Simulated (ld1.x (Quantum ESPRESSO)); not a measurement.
# Pseudopotential generation for Pm: PAW, PBEsol

Task: generate the file, and judge it by its errors in other configurations, its logarithmic derivatives, its ghosts and its cutoff.

The numbers are computed with ld1.x (Quantum ESPRESSO) 7.5 (PBEsol, scalar-relativistic, spin-unpolarised reference atom).

## 1. The atom and the settings

The settings as typed:

| Item | Value |
| --- | --- |
| element | promethium (Pm, Z = 61) |
| type | PAW |
| frozen core | [Kr] 4d10 |
| valence charge | 15 |
| reference configuration | 4f5 5s2 5p6 5d0 6s2 6p0 |
| partial waves | 5s (bound): rcut 1.85, rcutus 1.95 bohr; 6s (bound): rcut 1.85, rcutus 1.95 bohr; 5p (bound): rcut 2.50, rcutus 3.50 bohr; 6p (bound, empty): rcut 2.50, rcutus 3.50 bohr; 5d (bound, empty): rcut 3.40, rcutus 4.10 bohr; 5d channel at 1.65 Ry: rcut 3.40, rcutus 4.10 bohr; 4f (bound): rcut 1.10, rcutus 1.50 bohr; 4f channel at 0.15 Ry: rcut 1.10, rcutus 1.50 bohr |
| local potential | all-electron potential smoothed inside 2.40 bohr (lloc = -1) |
| core correction | Bessel-smoothed model core, default radius (core density twice the valence density) |
| augmentation charge | PSQ, inside the norm-conserving radii |

The outer shells as boxes (Hund's rule for the drawing; the calculation is spin-unpolarised):

```
[Kr] core
4d [↑↓][↑↓][↑↓][↑↓][↑↓]
4f [↑ ][↑ ][↑ ][↑ ][↑ ][  ][  ]
5s [↑↓]
5p [↑↓][↑↓][↑↓]
5d [  ][  ][  ][  ][  ]
6s [↑↓]
6p [  ][  ][  ]
```

## 2. Generating the potential

Contents of Pm.in:

```
 &input
   title='Pm', zed=61., rel=1, dft='PBESOL', iswitch=3,
   config='[Xe] 4f5 5d0 6s2 6p0',
   nld=4, rlderiv=4.45, eminld=-5.0, emaxld=5.0, deld=0.02
 /
 &inputp
   pseudotype=3, lpaw=.true., tm=.true., lloc=-1, rcloc=2.40,
   nlcc=.true., new_core_ps=.true.,
   which_augfun='PSQ', rmatch_augfun_nc=.true.,
   file_pseudopw='Pm.UPF', file_wfcaegen='ae.wfc', file_wfcncgen='nc.wfc', file_beta='beta', file_chi='chi', file_wfcusgen='us.wfc'
 /
8
5S  1  0   2.00   0.00  1.85  1.95  0.0
6S  2  0   2.00   0.00  1.85  1.95  0.0
5P  2  1   6.00   0.00  2.50  3.50  0.0
6P  3  1   0.00   0.00  2.50  3.50  0.0
5D  3  2   0.00   0.00  3.40  4.10  0.0
5D  3  2   0.00   1.65  3.40  4.10  0.0
4F  4  3   5.00   0.00  1.10  1.50  0.0
4F  4  3   0.00   0.15  1.10  1.50  0.0
 &test
   configts(1)='4f5 5s2 5p6 5d0 6s2 6p0'
 /
```

The run is started by

```
$ ld1.x < Pm.in > Pm.out
```

Output in Pm.out (without the banner and most projector matrices):

```text
     Program LD1 v.7.5
     --------------------------- All-electron run ----------------------------

     Pm
     scalar relativistic calculation

     atomic number is 61.00
     dft =PBESOL   lsd =0 sic =0 latt =0  beta=0.20 tr2=1.0E-14
     Exchange-correlation= PBESOL
                           (   1   4  10   8   0   0   0)
     mesh =1259 r(mesh) = 100.89962 a.u. xmin = -7.00 dx = 0.01250
     1 Ry =  13.60569312 eV, c = 137.03599908

     n l     nl                  e(Ry)          e(Ha)          e(eV)
     1 0     1S 1( 2.00)     -3307.7980     -1653.8990    -45004.8849
     2 0     2S 1( 2.00)      -537.8279      -268.9140     -7317.5214
     2 1     2P 1( 6.00)      -480.3455      -240.1727     -6535.4329
     3 0     3S 1( 2.00)      -117.2656       -58.6328     -1595.4799
     3 1     3P 1( 6.00)       -99.2193       -49.6096     -1349.9467
     4 0     4S 1( 2.00)       -23.2987       -11.6493      -316.9948
     4 1     4P 1( 6.00)       -17.3763        -8.6882      -236.4169
     3 2     3D 1(10.00)       -74.4760       -37.2380     -1013.2979
     5 0     5S 1( 2.00)        -3.0796        -1.5398       -41.8998
     5 1     5P 1( 6.00)        -1.6672        -0.8336       -22.6827
     4 2     4D 1(10.00)        -9.0146        -4.5073      -122.6504
     4 3     4F 1( 5.00)        -0.1609        -0.0804        -2.1889
     5 2     5D 1( 0.00)        -0.1337        -0.0668        -1.8190
     6 0     6S 1( 2.00)        -0.2617        -0.1308        -3.5602
     6 1     6P 1( 0.00)        -0.0885        -0.0442        -1.2039

     final scf error:  2.4E-15 reached in  30 iterations

     Etot =  -20033.942866 Ry,  -10016.971433 Ha, -272575.678673 eV

     Ekin =   21368.025949 Ry,   10684.012974 Ha,  290726.803703 eV
     Encl =  -48721.619738 Ry,  -24360.809869 Ha, -662891.406605 eV
     Eh   =    7769.673259 Ry,    3884.836629 Ha,  105711.790024 eV
     Exc  =    -450.022336 Ry,    -225.011168 Ha,   -6122.865797 eV

     normalization and overlap integrals

     s(1S/1S) =  1.000000  <r> =   0.0232  <r2> =    0.0007  r(max) =   0.0148
     s(2S/2S) =  1.000000  <r> =   0.0990  <r2> =    0.0116  r(max) =   0.0843
     s(2P/2P) =  1.000000  <r> =   0.0871  <r2> =    0.0093  r(max) =   0.0673
     s(3S/3S) =  1.000000  <r> =   0.2606  <r2> =    0.0776  r(max) =   0.2379
     s(3P/3P) =  1.000000  <r> =   0.2589  <r2> =    0.0777  r(max) =   0.2350
     s(4S/4S) =  1.000000  <r> =   0.5930  <r2> =    0.3969  r(max) =   0.5497
     s(4P/4P) =  1.000000  <r> =   0.6280  <r2> =    0.4485  r(max) =   0.5779
     s(3D/3D) =  1.000000  <r> =   0.2363  <r2> =    0.0657  r(max) =   0.1924
     s(5S/5S) =  1.000000  <r> =   1.4399  <r2> =    2.3337  r(max) =   1.2861
     s(5P/5P) =  1.000000  <r> =   1.6938  <r2> =    3.2656  r(max) =   1.4574
     s(4D/4D) =  1.000000  <r> =   0.6885  <r2> =    0.5502  r(max) =   0.6000
     s(4F/4F) =  1.000000  <r> =   1.0681  <r2> =    1.6274  r(max) =   0.6387
     s(5D/5D) =  1.000000  <r> =   3.3122  <r2> =   13.7275  r(max) =   2.2015
     s(6S/6S) =  1.000000  <r> =   4.3556  <r2> =   21.5269  r(max) =   3.7215
     s(6P/6P) =  1.000000  <r> =   6.0311  <r2> =   41.8377  r(max) =   4.9611

     ------------------------ End of All-electron run ------------------------

     --------------------- Generating PAW atomic setup --------------------

      Generating local potential from pseudized AE potential:
      Matching radius rcloc =   2.4000

      Local pseudo, rcloc= 2.373 Estimated cut-off energy=     4.46 Ry

      Computing core charge for nlcc:

       r > 0.94 : true rho core
      Core charge pseudized with two Bessel functions
      Integrated core pseudo-charge :  24.55
      Wfc-us  5S rcutus= 1.943  Estimated cut-off energy=    13.91 Ry
      Wfc-us  6S rcutus= 1.943  Estimated cut-off energy=    25.52 Ry
      Wfc-us  5P rcutus= 3.540  Estimated cut-off energy=     7.13 Ry
      Wfc-us  6P rcutus= 3.540  Estimated cut-off energy=    13.36 Ry
      Wfc-us  5D rcutus= 4.113  Estimated cut-off energy=     6.83 Ry
      Wfc-us  5D rcutus= 4.113  Estimated cut-off energy=     7.52 Ry
      Wfc-us  4F rcutus= 1.513  Estimated cut-off energy=    69.10 Ry
      Wfc-us  4F rcutus= 1.513  Estimated cut-off energy=    72.56 Ry

     Required augmentation: PSQ   radius:    4.100000
      Problem with multipole  5  2:  5  2 l3=  4      0.0000122

     Q pseudized with Bessel functions
     Expected ecutrho=     454.4273 due to l1=  3   l2=  3

     Estimated PAW energy = -561.673460 Ryd

     The PAW screened D coefficients
     4.71133     1.39404     0.00000     0.00000     0.00000     0.00000
     0.00000     0.00000
     1.39404     0.41510     0.00000     0.00000     0.00000     0.00000
     0.00000     0.00000
     0.00000     0.00000    -1.13664     0.60903     0.00000     0.00000
     0.00000     0.00000
     0.00000     0.00000     0.60903     0.70986     0.00000     0.00000
     0.00000     0.00000
     0.00000     0.00000     0.00000     0.00000    -0.09458     0.03989
     0.00000     0.00000
     0.00000     0.00000     0.00000     0.00000     0.03989     0.23566
     0.00000     0.00000
     0.00000     0.00000     0.00000     0.00000     0.00000     0.00000
    -2.88667    -1.53108
     0.00000     0.00000     0.00000     0.00000     0.00000     0.00000
    -1.53108    -0.81052

     The PAW descreened D coefficients (US)
    -0.77792    -0.36703     0.00000     0.00000     0.00000     0.00000
     0.00000     0.00000
    -0.36703    -0.11657     0.00000     0.00000     0.00000     0.00000
     0.00000     0.00000
     0.00000     0.00000     2.17402     0.20591     0.00000     0.00000
     0.00000     0.00000
     0.00000     0.00000     0.20591    -5.15591     0.00000     0.00000
     0.00000     0.00000
     0.00000     0.00000     0.00000     0.00000     0.86620     1.10852
     0.00000     0.00000
     0.00000     0.00000     0.00000     0.00000     1.10852     1.28309
     0.00000     0.00000
     0.00000     0.00000     0.00000     0.00000     0.00000     0.00000
     1.28343     0.88107
     0.00000     0.00000     0.00000     0.00000     0.00000     0.00000
     0.88107     0.58493

     ------------------- End of pseudopotential generation -------------------

     [... the all-electron block is printed once more ...]


     Computing logarithmic derivative in   4.46110
     Computing logarithmic derivative in   4.46110
     Computing the partial wave expansion
     R is outside the sphere for l=    0 j= 0.00
     R is outside the sphere for l=    0 j= 0.00
     R is outside the sphere for l=    1 j= 0.00
     R is outside the sphere for l=    1 j= 0.00
     R is outside the sphere for l=    2 j= 0.00
     R is outside the sphere for l=    2 j= 0.00
     R is outside the sphere for l=    3 j= 0.00
     R is outside the sphere for l=    3 j= 0.00

     ---------------------- Testing the pseudopotential ----------------------

     Pm
     scalar relativistic calculation

     atomic number is 61.00   valence charge is 15.00
     dft = SLA  PW   PSX  PSC   lsd =0 sic =0 latt =0  beta=0.20 tr2=1.0E-14
     mesh =1259 r(mesh) = 100.89962 xmin = -7.00 dx = 0.01250

     n l     nl             e AE (Ry)        e PS (Ry)    De AE-PS (Ry)
     4 3     4F   1( 5.00)       -0.16088       -0.16097        0.00008
     1 0     5S   1( 2.00)       -3.07958       -3.07965        0.00006
     2 1     5P   1( 6.00)       -1.66715       -1.66721        0.00006
     3 2     5D   1( 0.00)       -0.13369       -0.13373        0.00004
     2 0     6S   1( 2.00)       -0.26167       -0.26169        0.00002
     3 1     6P   1( 0.00)       -0.08849       -0.08851        0.00002

     eps = 7.0E-15  iter =  8

     Etot =  -20033.942866 Ry,  -10016.971433 Ha, -272575.678673 eV
     Etotps =  -561.673466 Ry,    -280.836733 Ha,   -7641.956808 eV

     Ekin =     266.502140 Ry,     133.251070 Ha,    3625.946337 eV
     Encl =    -501.729780 Ry,    -250.864890 Ha,   -6826.381421 eV
     Ehrt =     123.576368 Ry,      61.788184 Ha,    1681.342133 eV
     Ecxc =    -450.022193 Ry,    -225.011097 Ha,   -6122.863858 eV
     (Ecc =     -80.002659 Ry,     -40.001329 Ha,   -1088.491626 eV)

     ---------------------- End of pseudopotential test ----------------------
```

Wall time 4.8 s (1 thread of Intel Xeon Platinum 8375C at 2.90GHz, shared host). (Generation and the later configuration tests together.)

All-electron and pseudo partial waves u(r) = r·R(r), from the program's wave files:

| r (bohr) | 5d AE | 5d PS | 6s AE | 6s PS |
| --- | --- | --- | --- | --- |
| 0.205 | 0.1112 | 0.0008 | -0.1021 | -0.1433 |
| 0.410 | -0.1856 | 0.0059 | 0.1363 | -0.2621 |
| 0.615 | -0.2045 | 0.0191 | 0.0686 | -0.3377 |
| 0.820 | -0.0369 | 0.0430 | -0.1271 | -0.3613 |
| 1.025 | 0.1561 | 0.0786 | -0.2363 | -0.3342 |
| 1.230 | 0.3148 | 0.1252 | -0.2364 | -0.2655 |
| 1.435 | 0.4282 | 0.1805 | -0.1633 | -0.1678 |
| 1.640 | 0.5013 | 0.2410 | -0.0546 | -0.0544 |
| 1.845 | 0.5432 | 0.3022 | 0.0633 | 0.0634 |
| 2.050 | 0.5622 | 0.3598 | 0.1749 | 0.1749 |
| 2.255 | 0.5654 | 0.4095 | 0.2724 | 0.2724 |
| 2.460 | 0.5581 | 0.4482 | 0.3531 | 0.3531 |
| 2.665 | 0.5442 | 0.4740 | 0.4170 | 0.4170 |
| 2.870 | 0.5264 | 0.4868 | 0.4654 | 0.4654 |
| 3.075 | 0.5065 | 0.4876 | 0.5003 | 0.5003 |
| 3.280 | 0.4856 | 0.4786 | 0.5236 | 0.5236 |
| 3.485 | 0.4643 | 0.4627 | 0.5369 | 0.5369 |
| 3.690 | 0.4428 | 0.4428 | 0.5419 | 0.5419 |
| 3.895 | 0.4214 | 0.4214 | 0.5397 | 0.5397 |
| 4.100 | 0.4001 | 0.4001 | 0.5317 | 0.5317 |
| 4.305 | 0.3791 | 0.3791 | 0.5189 | 0.5189 |
| 4.510 | 0.3585 | 0.3585 | 0.5024 | 0.5024 |
| 4.715 | 0.3383 | 0.3383 | 0.4829 | 0.4829 |
| 4.920 | 0.3186 | 0.3186 | 0.4612 | 0.4612 |
| 5.125 | 0.2995 | 0.2995 | 0.4381 | 0.4381 |
| 5.330 | 0.2809 | 0.2809 | 0.4139 | 0.4139 |

(Part 1 of 2 ends here.)
